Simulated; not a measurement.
# ScI2Cl: a trial structure relaxed, part 3 of 3

Aim: relax a trial structure of ScI2Cl and see where it ends.

DFT PBE, scalar-relativistic, plane waves, PAW. Earlier steps stand in the parts before.

## 4. Spin check on a coarse mesh

input.yaml reads:

```yaml
crystal:
  lattice:
    - [4.3591027538, 0.0, 0.0]
    - [-2.1795513769, 3.7750937225, 0.0]
    - [0.0, 0.0, 10.9248811259]
  atoms:
    - { symbol: Sc, position: [0.0, 0.0, 0.5], spin: 1.0 }
    - { symbol: I, position: [0.0, 0.0, 0.2583915512] }
    - { symbol: I, position: [0.0, 0.0, 0.7416084488] }
    - { symbol: Cl, position: [0.0, 0.0, 0.0] }
basis:
  ecutwfc: 420
kpoints:
  mp_grid: { grid: [6, 6, 2] }
hamiltonian:
  xc: pbe
scf:
  occupations: { method: gaussian, width: 0.1 }
  lower_state_search: "off"
output:
  forces: true
  stress: true
  eigenvalues: true
  populations: true
magnetization:
  spin_polarized: true
```

Launch:

```
dft run input.yaml --threads 1 --pin off --max-ram 2048MiB --backend cpu --events-out ev --progress --plain --runs-dir out
```

The program printed, cut to the lines that bear on the results:

```text
[...]
SCF converged after 17 iterations
Magnetization: 0.2211 μB (26.1106 up, 25.8894 down)
Absolute magnetization: 0.2272 μB (∫|ρ↑−ρ↓|, with the PAW one-centre terms)
Spin contamination: 0.0007 ħ² per cell (⟨S²⟩ above its minimum at these occupations)
[...]
       -0.034629       0.000000       0.000000
        0.000000      -0.034629       0.000000
        0.000000       0.000000      -0.046043
  P = ⅓ Tr σ = -0.0384 GPa (-0.384 kbar)
--- Band table (eV; the first three rows and the last of 28) ---
[...]
--- Löwdin populations: 4 sites ---
  site symbol       q [e]    m [muB]
     0     Sc     10.4884     0.2161
     1      I     16.9936    -0.0033
     2      I     16.9936    -0.0033
     3     Cl      7.3184     0.0038
  spilling = 0.003962 (of n_electrons = 52.000000)
```

Run time: 20 s. Hardware: 1 thread of Arm Neoverse V1, shared host; peak memory 0.49 GiB.

By site:

```tsv
atom	moment in the atom's sphere (μB)	Löwdin electrons
Sc1	0.10	10.49
I2	0.00	16.99
I3	0.00	16.99
Cl4	0.00	7.32
```

The Löwdin counts miss 0.21 of the 52 electrons, which the atomic orbitals do not span, so they are no charges.

The same cell is solved with trial moments on Sc. The largest site moment that stays is 0.10 μB and the cell's total 0.22 μB. The workflow keeps spin only above 0.25 μB on a site, so the next run goes without spin.

## 5. Relaxation on the finer mesh

The end of the coarse run is made exact in the group found at a tolerance of 0.06 Å and reduced to its primitive cell.

input.yaml reads:

```yaml
crystal:
  lattice:
    - [4.3591027538, 0.0, 0.0]
    - [-2.1795513769, 3.7750937225, 0.0]
    - [0.0, 0.0, 10.9248811259]
  atoms:
    - { symbol: Sc, position: [0.0, 0.0, 0.5] }
    - { symbol: I, position: [0.0, 0.0, 0.2583915512] }
    - { symbol: I, position: [0.0, 0.0, 0.7416084488] }
    - { symbol: Cl, position: [0.0, 0.0, 0.0] }
basis:
  ecutwfc: 420
kpoints:
  mp_grid: { grid: [12, 12, 4] }
hamiltonian:
  xc: pbe
scf:
  occupations: { method: gaussian, width: 0.1 }
output:
  forces: true
  stress: true
  eigenvalues: true
relax:
  adjacent_minimum: "off"
  f_tol: 0.01
  max_steps: 80
  cell: { stress_tol: 0.05 }
```

Launch:

```
dft run input.yaml --threads 1 --pin off --max-ram 2048MiB --backend cpu --events-out ev --progress --plain --runs-dir out
```

The program printed, cut to the lines that bear on the results:

```text
Warning: RAYON_NUM_THREADS=1 ignored (pool sized by the plan → 1); use --threads N
[...]
Pseudopotentials: kind: paw
Pseudopotential: Sc, paw, valence charge 11, recommended cutoff 420 eV (normal), Sc.paw
Pseudopotential: I, paw, valence charge 17, recommended cutoff 420 eV (normal), I.paw
Pseudopotential: Cl, paw, valence charge 7, recommended cutoff 420 eV (normal), Cl.paw
Functional definition: PBE
[...]
Crystal: 4 atoms, lattice volume = 179.780 Å³
[...]
  cell:  # Å, volume = 178.9861 Å³
    - [4.332393131629136, 0.0, 0.0]
    - [-2.166196565814568, 3.7519625111720503, 0.0]
    - [0.0, 0.0, 11.011156238656236]
  atoms:
    - { symbol: Sc, position: [3.5792363422457984e-37, 8.303506701067879e-38, 0.5] }
    - { symbol: I, position: [-5.367471107768005e-38, -4.982104020640728e-38, 0.2599022823718634] }
    - { symbol: I, position: [-5.367471107768005e-38, -4.982104020640728e-38, 0.7400977176281369] }
    - { symbol: Cl, position: [-2.5057421206921974e-37, 1.6607013402135756e-38, 3.969662131755917e-20] }
```

Wall time 84 s (1 thread of Arm Neoverse V1, shared host); peak memory 0.58 GiB.

The steps of the relaxation:

| step | energy from step 1 (eV/cell) | largest force component (eV/Å) | pressure (GPa) | volume (Å³) |
| --- | --- | --- | --- | --- |
| 1 | 0.0000 | 0.0512 | 0.22 | 179.78 |
| 2 | -0.0050 | 0.0728 | -0.05 | 179.47 |
| 3 | -0.0057 | 0.0061 | 0.00 | 178.99 |
| 4 | -0.0057 | 0.0060 | 0.00 | 178.99 |

Step 1 is the start. Step 4 repeats the geometry before it on a plane-wave basis chosen anew for that cell, so its energy need not be comparable with the rows above.

|  | before | after | change |
| --- | --- | --- | --- |
| a (Å) | 4.359 | 4.332 | -0.6 % |
| b (Å) | 4.359 | 4.332 | -0.6 % |
| c (Å) | 10.925 | 11.011 | +0.8 % |
| volume (Å³/atom) | 44.95 | 44.75 | -0.4 % |
| shortest distance (Å) | 2.640 | 2.644 | +0.2 % |
| space group (0.01 Å) | P6/mmm | P6/mmm | same |

The run keeps the 24 symmetry operations of the start, so it could not have lowered the symmetry.

## 6. A run with other settings

input.yaml reads:

```yaml
crystal:
  lattice:
    - [3.03267519, 0.0, 0.0]
    - [-1.5163376, 2.62637376, 0.0]
    - [0.0, 0.0, 7.70780937]
  atoms:
    - { symbol: Sc, position: [0.0, 0.0, 0.5] }
    - { symbol: I, position: [0.0, 0.0, 0.2599022824] }
    - { symbol: I, position: [0.0, 0.0, 0.7400977176] }
    - { symbol: Cl, position: [0.0, 0.0, 0.0] }
basis:
  ecutwfc: 420
kpoints:
  mp_grid: { grid: [12, 12, 4] }
hamiltonian:
  xc: pbe
scf:
  occupations: { method: gaussian, width: 0.1 }
  max_iter: 80
output:
  forces: true
  eigenvalues: true
  stress: true
```

Launch:

```
dft run input.yaml --threads 1 --pin off --max-ram 2048MiB --backend cpu --events-out ev --progress --plain --runs-dir out
```

The program printed, cut to the lines that bear on the results:

```text
Warning: RAYON_NUM_THREADS=1 ignored (pool sized by the plan → 1); use --threads N
[...]
Pseudopotentials: kind: paw
Pseudopotential: Sc, paw, valence charge 11, recommended cutoff 420 eV (normal), Sc.paw
Pseudopotential: I, paw, valence charge 17, recommended cutoff 420 eV (normal), I.paw
Pseudopotential: Cl, paw, valence charge 7, recommended cutoff 420 eV (normal), Cl.paw
Functional definition: PBE
[...]
Crystal: 4 atoms, lattice volume = 61.392 Å³
[...]
--- Forces (eV/Å), atoms counted from 1 ---
  atom   1  Sc    -0.00000000     0.00000000     0.00000000
  atom   2  I      0.00000000     0.00000000   -12.75880310
  atom   3  I     -0.00000000    -0.00000000    12.75880310
  atom   4  Cl     0.00000000    -0.00000000     0.00000000
[...]
--- Stress (GPa, compression-positive) ---
       51.017678       0.000000      -0.000000
        0.000000      51.017678      -0.000000
       -0.000000      -0.000000     446.718056
  P = ⅓ Tr σ = 182.9178 GPa (1829.178 kbar)
--- Band table (eV; the first three rows and the last of 57) ---
[...]
```

It took 8.6 s on 1 thread of Arm Neoverse V1, shared host; peak memory 0.39 GiB.

## 7. Can this result be trusted?

This run ends as converged. It gives a pressure of 183 GPa and a largest force of 12.8 eV/Å, far from the sound run.

The structure was scaled down until the atoms press into each other. The shortest distance in the input is 1.85 Å, between atoms 1 (Sc) and 2 (I).

The cure: use the intended lattice or bond lengths.

```tsv
run	ending	energy change	pressure (GPa)	gap (eV)	force (eV/Å)	cycles	time
step 5	converged	0	0.0	0.00	0.01	-	84 s
altered	converged	+6.97 eV/atom	182.9	0.00	12.76	10	8.6 s
```

Changing the structure moves the energy by +6.97 eV/atom, and the pressure goes from 0.0 to 182.9 GPa and the largest force goes from 0.01 to 12.76 eV/Å.

## 8. Results

This closing draws on all 3 parts. Changes of volume or cell count from the first structure of part 1.

| quantity | value |
| --- | --- |
| symmetry at the end (tolerance 0.05 Å) | space group P6/mmm (No. 191) |
| conventional cell | a = 4.332 Å, b = 4.332 Å, c = 11.011 Å, α = 90.00°, β = 90.00°, γ = 120.00° |
| volume | 44.75 Å³/atom |
| energy over the elements (uncorrected; H, N, O, F and Cl as molecules) | -0.10 eV/atom |
| gap on the mesh | none (metal) |

In words: The space group P6/mmm (No. 191) is kept, and the volume per atom grows by 35.0 % from the first guess. It lies below the elements, which doesn't yet make it stable: competing phases were not computed in this session. No finished test with a distortion of lower symmetry is shown, so the end may be a saddle point. The runs treat I without spin-orbit coupling. Other magnetic orders were not searched.
